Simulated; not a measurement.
**Cr (sc type): how the settings move a relaxation**

Question: which choices in the input matter for Cr (sc type)?

Program: an electronic-structure code. Level of theory: reference: DFT, PBE, PAW with the program's default frozen-core files, scalar-relativistic. These are calculated values, not measurements.

1 further run of the same task is left out (it didn't finish).

## (1) The starting structure

It takes space group Pm-3m (No. 221, cubic). The conventional cell has a = 2.333 Å, b = 2.333 Å, c = 2.333 Å, α = 90.00°, β = 90.00°, γ = 90.00°. Cr (site symmetry m-3m) has 6 Cr at 2.33 Å as nearest neighbours.

As a file:

```
CELL_PARAMETERS angstrom
2.33329 0.00000 0.00000
0.00000 2.33329 0.00000
0.00000 0.00000 2.33329
ATOMIC_POSITIONS crystal
Cr 0.00000 0.00000 0.00000
```

## (2) The reference run

File input.yaml:

```yaml
crystal:
  lattice:
    - [2.3332877996, 0.0, 0.0]
    - [0.0, 2.3332877996, 0.0]
    - [0.0, 0.0, 2.3332877996]
  atoms:
    - { symbol: Cr, position: [0.0, 0.0, 0.0], spin: 2.0 }
magnetization:
  spin_polarized: true
kpoints:
  mp_grid: { grid: [16, 16, 16] }
scf:
  occupations: { method: fermi_dirac, width: 0.05 }
hamiltonian:
  xc: pbe
  pseudopotentials: { kind: paw }
output:
  forces: true
  stress: true
  write_density: true
  write_potential: true
  elf: true
  volumetric_format: npy
relax:
  f_tol: 0.005
  max_steps: 40
  cell: {}
```

Started as:

```
> dft run input.yaml --threads 1 --pin off --max-ram 3072MiB --backend cpu --events-out ev --progress --plain --runs-dir out
```

Excerpt of the output:

```text
[...]
Basis set: ecut = 420 eV, 251 PW (Γ), exchange–correlation on 32×32×32 points (8 copies of the dense FFT grid, shifted against one another)
[...]
Magnetic group: BNS 221.92 (UNI 1594), of the structure as read, at distance tolerance 2.3e-5 Å
k-points: 165 of 4096
[...]
SCF iter   1: F=—  HF=-3377.633402 eV  |F-HF|=—  |Δ(HF+E_count)|=         —  Δρ=1.44e-1 (↑1.44e-1 ↓5.45e-2)  dr2=3.45e0  dr2_m=4.37e-1  M=1.143 μB ∫|m|=1.148 μB  β_m=0.30  ethr=3.10e-3  ⟨swp⟩=3.8  Hψ=18348  notcnv=0
[...]
preconditioner: auto → none  [metal: Δε(μ)=0.004 eV  Ē_g=9.448 eV  σ=0.050 eV  W_gap=0.02  n_scr=6 (ndim 8)  ℏωp=25.5 eV  f_vac=0.000  D(μ)=1.78/eV (n_scr^D=26)  sad-step TF]
SCF iter   2: F=—  HF=-3376.572621 eV  |F-HF|=—  |Δ(HF+E_count)|=    1.06e0  Δρ=8.70e-2 (↑8.70e-2 ↓3.59e-2)  dr2=1.04e0  dr2_m=2.47e-1  M=1.060 μB ∫|m|=1.068 μB  β_m=0.48  ethr=3.10e-3  ⟨swp⟩=2.9  Hψ=9957  notcnv=0  defer=174
[...]
relax step   1: F+E_penalty+E_count = -3376.71498248 eV  Δ(F+E_penalty+E_count) = +0.000e0 eV  max|allowed force component| = 0.000e0 eV/Å  Δτ_max = 0.0000 Å  P = +1.844 GPa  Ω = 12.703 Å³  (12 SCF iters, accepted)
[...]
relax step   2: F+E_penalty+E_count = -3376.71555768 eV  Δ(F+E_penalty+E_count) = -5.752e-4 eV  max|allowed force component| = 0.000e0 eV/Å  Δτ_max = 0.0000 Å  P = +0.623 GPa  Ω = 12.782 Å³  energy of the carried Pulay correction = -3.439e-5 eV  (8 SCF iters, 
[...]
relax step   3: F+E_penalty+E_count = -3376.71562039 eV  Δ(F+E_penalty+E_count) = -6.270e-5 eV  max|allowed force component| = 0.000e0 eV/Å  Δτ_max = 0.0000 Å  P = +0.009 GPa  Ω = 12.823 Å³  energy of the carried Pulay correction = -5.200e-5 eV  (7 SCF iters, 
[...]
SCF iter   6: F=—  HF=-3376.715674 eV  |F-HF|=—  |Δ(HF+E_count)|=  1.08e-10  Δρ=5.68e-8 (↑5.40e-8 ↓5.68e-8)  dr2=1.42e-12  dr2_m=3.12e-16  M=-0.000 μB ∫|m|=0.000 μB  β_m=0.89  ethr=1.00e-12  ⟨swp⟩=2.1  Hψ=4718  notcnv=0
SCF iter   7: F=-3376.715674 eV  HF=-3376.715674 eV  |F-HF|=0.00e0  |Δ(HF+E_count)|=  2.73e-12  Δρ=1.63e-8 (↑1.45e-8 ↓1.63e-8)  dr2=1.11e-13  dr2_m=1.17e-16  M=-0.000 μB ∫|m|=0.000 μB  ethr=1.00e-12  ⟨swp⟩=3.0  Hψ=12530  notcnv=0
[...]
relax step   4: F+E_penalty+E_count = -3376.71567385 eV  Δ(F+E_penalty+E_count) = -5.347e-5 eV  max|allowed force component| = 0.000e0 eV/Å  Δτ_max = 0.0000 Å  P = +0.012 GPa  Ω = 12.823 Å³  stress off target by 1.23e-2 GPa  SCF on the basis re-selected at thi
[...]
SCF converged after 7 iterations
Magnetization: -0.0000 μB (7.0000 up, 7.0000 down)
[...]
Free energy (F): -3376.715674 eV
[...]
E sigma→0 (E₀):  -3376.710108 eV
[...]
Fermi energy:    17.245082 eV
[...]
  P = ⅓ Tr σ = 0.0123 GPa (0.123 kbar)
[...]
--- Relaxed structure (3 steps of the walk, 3 accepted, 1 SCFs on fresh bases) ---
[...]
```

Run time: 8.5 s. Hardware: 1 thread of Intel Xeon 6975P-C (Granite Rapids), shared host; peak memory 0.4 GiB.

## (3) Variant: chi_scale 0.3

input.yaml, as its differences from that of step 2:

```diff
@@ -13,2 +13,3 @@
   occupations: { method: fermi_dirac, width: 0.05 }
+  initial_density: { chi_scale: 0.3 }
 hamiltonian:
@@ -19,6 +20,2 @@
   stress: true
-  write_density: true
-  write_potential: true
-  elf: true
-  volumetric_format: npy
 relax:
```

Started as:

```
> dft run input.yaml --threads 1 --pin off --max-ram 3072MiB --backend cpu --events-out ev --progress --plain --runs-dir out
```

The program printed:

```text
Engine: dft
Pseudopotentials: kind: paw
Pseudopotential: Cr, paw, valence charge 14, recommended cutoff 420 eV (normal)
Functional definition: PBE
  parameter kappa = 0.804
  parameter beta = 0.06672455060314922
  exchange = pbe_x(kappa = kappa, mu = beta*pi^2/3)
  correlation = pbe_c(beta = beta)
Crystal: 1 atoms, lattice volume = 12.703 Å³
Basis set: ecut = 420 eV, 251 PW (Γ), exchange–correlation on 32×32×32 points (8 copies of the dense FFT grid, shifted against one another)
Bands: 12, of which v1, the nominal top of the filled ones, is band 7 counted from 1 (6 counted from 0)
Symmetry: 48 space group operations
Space group: Pm-3m (ITA 221), of the structure as read, at distance tolerance 2.3e-5 Å
Magnetic group: BNS 221.92 (UNI 1594), of the structure as read, at distance tolerance 2.3e-5 Å
k-points: 165 of 4096
Non-local potential: Cr, projectors of the file, l = 0: 3, l = 1: 2, l = 2: 3, l = 3: 1
PAW form: soft (Blöchl's): semilocal exchange-correlation on the pseudo side does not see the compensation charge
PAW one-centre angular grid: Cr, 590 points (default); XC on 64 Gauss nodes
Initial density: superposition of atomic densities (chi_scale 0.3, normalization cell)
Starting moments: Σ|m| = 2 μB on 1 of 1 site
Initial wavefunctions: pseudopotential atomic-orbital guess
Functional: x = pbe(κ = 0.804, μ = 0.2195149727645171), c = pbe(β = 0.06672455060314922)
SCF iter   1: F=—  HF=-3377.633402 eV  |F-HF|=—  |Δ(HF+E_count)|=         —  Δρ=1.44e-1 (↑1.44e-1 ↓5.45e-2)  dr2=3.45e0  dr2_m=4.37e-1  M=1.143 μB ∫|m|=1.148 μB  β_m=0.30  ethr=3.10e-3  ⟨swp⟩=3.8  Hψ=18348  notcnv=0
Mixer restart at iter 1: flushing history
preconditioner: auto → none  [metal: Δε(μ)=0.004 eV  Ē_g=9.448 eV  σ=0.050 eV  W_gap=0.02  n_scr=6 (ndim 8)  ℏωp=25.5 eV  f_vac=0.000  D(μ)=1.78/eV (n_scr^D=26)  sad-step TF]
SCF iter   2: F=—  HF=-3376.572621 eV  |F-HF|=—  |Δ(HF+E_count)|=    1.06e0  Δρ=8.70e-2 (↑8.70e-2 ↓3.59e-2)  dr2=1.04e0  dr2_m=2.47e-1  M=1.060 μB ∫|m|=1.068 μB  β_m=0.48  ethr=3.10e-3  ⟨swp⟩=2.9  Hψ=9957  notcnv=0  defer=174
SCF iter   3: F=—  HF=-3376.434742 eV  |F-HF|=—  |Δ(HF+E_count)|=   1.38e-1  Δρ=3.22e-2 (↑3.22e-2 ↓3.06e-2)  dr2=2.34e-2  dr2_m=1.03e-1  M=0.798 μB ∫|m|=0.813 μB  β_m=0.74  ethr=3.10e-3  ⟨swp⟩=2.6  Hψ=7212  notcnv=0  defer=175
SCF iter   4: F=—  HF=-3376.748778 eV  |F-HF|=—  |Δ(HF+E_count)|=         —  Δρ=4.90e-2 (↑4.90e-2 ↓3.65e-2)  dr2=1.55e-2  dr2_m=2.11e-1  M=0.136 μB ∫|m|=0.149 μB  β_m=0.74  ethr=1.67e-4  ⟨swp⟩=2.3  Hψ=9899  notcnv=0  defer=135
Mixer restart at iter 4: flushing history
SCF iter   5: F=—  HF=-3376.730319 eV  |F-HF|=—  |Δ(HF+E_count)|=   1.85e-2  Δρ=2.60e-2 (↑1.03e-2 ↓2.60e-2)  dr2=2.93e-2  dr2_m=3.64e-2  M=0.072 μB ∫|m|=0.078 μB  β_m=0.87  ethr=1.11e-4  ⟨swp⟩=2.2  Hψ=7874  notcnv=0  defer=135
SCF iter   6: F=—  HF=-3376.764829 eV  |F-HF|=—  |Δ(HF+E_count)|=   3.45e-2  Δρ=2.42e-2 (↑2.42e-2 ↓1.35e-2)  dr2=1.29e-1  dr2_m=4.07e-3  M=0.022 μB ∫|m|=0.024 μB  β_m=0.67  ethr=1.11e-4  ⟨swp⟩=2.7  Hψ=9028  notcnv=0  defer=94
SCF iter   7: F=—  HF=-3376.715022 eV  |F-HF|=—  |Δ(HF+E_count)|=   4.98e-2  Δρ=1.14e-3 (↑1.14e-3 ↓7.62e-4)  dr2=3.49e-5  dr2_m=1.01e-4  M=0.007 μB ∫|m|=0.008 μB  β_m=0.83  ethr=1.11e-4  ⟨swp⟩=2.2  Hψ=9718  notcnv=0  defer=68
SCF iter   8: F=—  HF=-3376.715023 eV  |F-HF|=—  |Δ(HF+E_count)|=   9.26e-7  Δρ=1.32e-4 (↑1.32e-4 ↓8.38e-5)  dr2=3.56e-6  dr2_m=5.00e-7  M=0.000 μB ∫|m|=0.000 μB  β_m=0.92  ethr=2.49e-7  ⟨swp⟩=2.8  Hψ=7023  notcnv=0  defer=66
SCF iter   9: F=—  HF=-3376.714982 eV  |F-HF|=—  |Δ(HF+E_count)|=   4.06e-5  Δρ=3.70e-5 (↑1.90e-5 ↓3.70e-5)  dr2=2.01e-7  dr2_m=4.13e-8  M=0.000 μB ∫|m|=0.000 μB  β_m=0.96  ethr=2.55e-8  ⟨swp⟩=2.3  Hψ=5232  notcnv=0  defer=66
SCF iter  10: F=—  HF=-3376.714982 eV  |F-HF|=—  |Δ(HF+E_count)|=   2.31e-8  Δρ=1.47e-6 (↑9.52e-7 ↓1.47e-6)  dr2=2.79e-11  dr2_m=1.42e-10  M=0.000 μB ∫|m|=0.000 μB  β_m=0.97  ethr=1.44e-9  ⟨swp⟩=2.9  Hψ=6296  notcnv=0  defer=66
SCF iter  11: F=—  HF=-3376.714982 eV  |F-HF|=—  |Δ(HF+E_count)|=  4.73e-11  Δρ=5.03e-7 (↑8.91e-8 ↓5.03e-7)  dr2=2.75e-11  dr2_m=7.72e-12  M=-0.000 μB ∫|m|=0.000 μB  β_m=0.98  ethr=1.00e-12  ⟨swp⟩=2.0  Hψ=6301  notcnv=0  defer=66
SCF iter  12: F=-3376.714982 eV  HF=-3376.714982 eV  |F-HF|=4.55e-13  |Δ(HF+E_count)|=  5.91e-12  Δρ=6.60e-8 (↑6.60e-8 ↓3.20e-8)  dr2=2.56e-13  dr2_m=2.43e-13  M=-0.000 μB ∫|m|=0.000 μB  ethr=1.00e-12  ⟨swp⟩=1.0  Hψ=9287  notcnv=0
WARN: the starting moments were not kept: the SCF closed with an absolute magnetisation of 6.4e-7 μB, where they sum to 2 μB in size (1 site). That is at most 0.1 of that sum. Measured as dr2_m measures the in/out step, that magnetisation stands 4.5e-13 eV from none, at or under the dr2_threshold of 1.0e-7 eV: it is no larger than a step whose dr2_m would equal this threshold. The system may hold no moment; this SCF shows only that its start led to no more than that. To try another start: raise the starting moments (crystal.atoms[].spin, magnetization.per_species, magnetization.initial_magnetization, or on a non-collinear deck that types none of these the spinor_matrix: blocks that start its atoms; where the total moment is fixed, keep their sum and leave initial_magnetization as it is; typed ones take the place of any that the run laid by itself, positive ones on a crystal's lanthanoids without a Hubbard term where scf.initial_density.shell_occupations: [] is typed) or, if the notice of its spin-set hold's release reads "site moments contracting" or "site moments show no strong build", lengthen the hold (scf.mixing.spin_hold: { on: { confirm: 4 } }). Each may lead to a state that holds a moment. A second SCF, from the converged charge density, with the starting moments and any scf.initial_density.shell_occupations laid on it anew, would have followed, and was not run: the deck does not ask for one (magnetization.retry_lost_moments is false, the default). To let it run, set magnetization.retry_lost_moments: true and run the deck again, where that key's refused combinations let it; where memory then withholds it, that run's warning says so.
SCF 1 converged in 12 iterations: F = -3376.714982 eV  dr2 = 2.56e-13
relax step   1: F+E_penalty+E_count = -3376.71498248 eV  Δ(F+E_penalty+E_count) = +0.000e0 eV  max|allowed force component| = 0.000e0 eV/Å  Δτ_max = 0.0000 Å  P = +1.844 GPa  Ω = 12.703 Å³  (12 SCF iters, dr2 threshold 1.00e-7 eV, accepted)
[... 16 lines left out ...]
relax step   2: F+E_penalty+E_count = -3376.71555768 eV  Δ(F+E_penalty+E_count) = -5.752e-4 eV  max|allowed force component| = 0.000e0 eV/Å  Δτ_max = 0.0000 Å  P = +0.623 GPa  Ω = 12.782 Å³  energy of the carried Pulay correction = -3.439e-5 eV  (8 SCF iters, dr2 threshold 1.00e-7 eV, accepted)
[... 12 lines left out ...]
relax step   3: F+E_penalty+E_count = -3376.71562039 eV  Δ(F+E_penalty+E_count) = -6.270e-5 eV  max|allowed force component| = 0.000e0 eV/Å  Δτ_max = 0.0000 Å  P = +0.009 GPa  Ω = 12.823 Å³  energy of the carried Pulay correction = -5.200e-5 eV  (7 SCF iters, dr2 threshold 1.00e-7 eV, accepted)
[... 12 lines left out ...]
relax step   4: F+E_penalty+E_count = -3376.71567385 eV  Δ(F+E_penalty+E_count) = -5.347e-5 eV  max|allowed force component| = 0.000e0 eV/Å  Δτ_max = 0.0000 Å  P = +0.012 GPa  Ω = 12.823 Å³  stress off target by 1.23e-2 GPa  SCF on the basis re-selected at this cell (its energy is not comparable with the rows above)  (7 SCF iters)
basis re-selected at this cell: Δ(F+E_penalty+E_count) = -5.347e-5 eV, ΔP = +0.003 GPa vs the last step (what re-selecting the basis moved, of the pressure what is left beyond the Pulay correction that the steps carried, after the strain that the cell walked since its last selection, with what the two solves' SCF thresholds leave and, on support functions, any second-order correction that the steps lacked; it is no measure of the basis error at this ecutwfc). This SCF's stress stands 1.23e-2 GPa from its target on what of the cell is left free (relax.cell.stress_tol is 5.00e-2 GPa) and its largest allowed force component is 0.00e0 eV/Å (relax.f_tol is 5.00e-3 eV/Å): within both
SCF converged after 7 iterations
Magnetization: -0.0000 μB (7.0000 up, 7.0000 down)
Absolute magnetization: 0.0000 μB (∫|ρ↑−ρ↓|, with the PAW one-centre terms)
Spin contamination: 0.0000 ħ² per cell (⟨S²⟩ above its minimum at these occupations)
Per-site moments (μB) at R_I (Å): [(-1.2043366759823408e-8, 0.9655087837724116)]
Free energy (F): -3376.715674 eV
Harris-Foulkes:  -3376.715674 eV  (|F-HF|=9.09e-13)
Internal energy: -3376.704541 eV  (E = F + TS)
E sigma→0 (E₀):  -3376.710108 eV
Entropy (-TS):   -0.011132 eV (-11.132 meV/atom)
Fermi energy:    17.245081 eV
--- Per-component energies (eV) ---
  E_band       = -172.193412
  E_kinetic    = 344.554738
  E_local      = -1334.022718  (includes V_loc(G=0)·N_el)
  E_nonlocal   = 81.475292
  E_hartree    = 578.429351
  E_xc         = -139.395370
  E_vxc        = -177.809875  (∫ρ·V_xc dr)
  E_paw        = -1197.138275  (= ΣΔE_a)
  E_vpaw       = -243.249900  (= ΣTr[D̂ρ^β])
  E_aug_tail   = 0.000333  (compensation charges beyond the density's cutoff)
  E_ewald      = -1710.607893
  E_smearing   = -0.011132  (= −TS)
  E_closure    = 0.000000  (closes the sum)
  Σ components = -3376.715674   (vs F -3376.715674, Δ=0.00e0)
--- Forces (eV/Å), atoms counted from 1 ---
  atom   1  Cr     0.00000000     0.00000000     0.00000000
  max |Σ_I F_I| component: 4.37e-33 eV/Å
--- Stress (GPa, compression-positive) ---
        0.012269       0.000000       0.000000
       -0.000000       0.012269       0.000000
        0.000000       0.000000       0.012269
  P = ⅓ Tr σ = 0.0123 GPa (0.123 kbar)
--- Relaxed structure (3 steps of the walk, 3 accepted, 1 SCFs on fresh bases) ---
  F+E_penalty+E_count = -3376.71567385 eV   max|allowed force component| = 0.000e0 eV/Å   (the final SCF, on the basis selected at the relaxed cell)
  cell:  # Å, volume = 12.8232 Å³
    - [2.3406273545997855, -6.419766481290786e-34, -5.456801509097168e-34]
    - [-1.925929944387236e-34, 2.3406273545997855, 0.0]
    - [-6.419766481290786e-35, 0.0, 2.3406273545997855]
  atoms:
    - { symbol: Cr, position: [0.0, 0.0, 0.0] }
```

Run time: 8.6 s. Hardware: 1 thread of Intel Xeon 6975P-C (Granite Rapids), shared host; peak memory 0.39 GiB.

Energy and cycle count are those of the reference, so the change (start) left the result and the number of cycles as they were.

## (4) Side by side

```csv
run,ending,energy change,pressure (GPa),gap (eV),force (eV/Å),cycles,time
reference,converged,0,0.0,0.00,0.00,34,8.5 s
1: chi_scale 0.3,converged,0.0 meV/atom,0.0,0.00,0.00,34,8.6 s
```

Times don't compare one to one where runs were asked for different outputs or read a saved state (see the inputs); cycles may leave out searches for a lower state.

What this shows: Energy and cycle count are those of the reference, so the change (start) left the result and the number of cycles as they were.
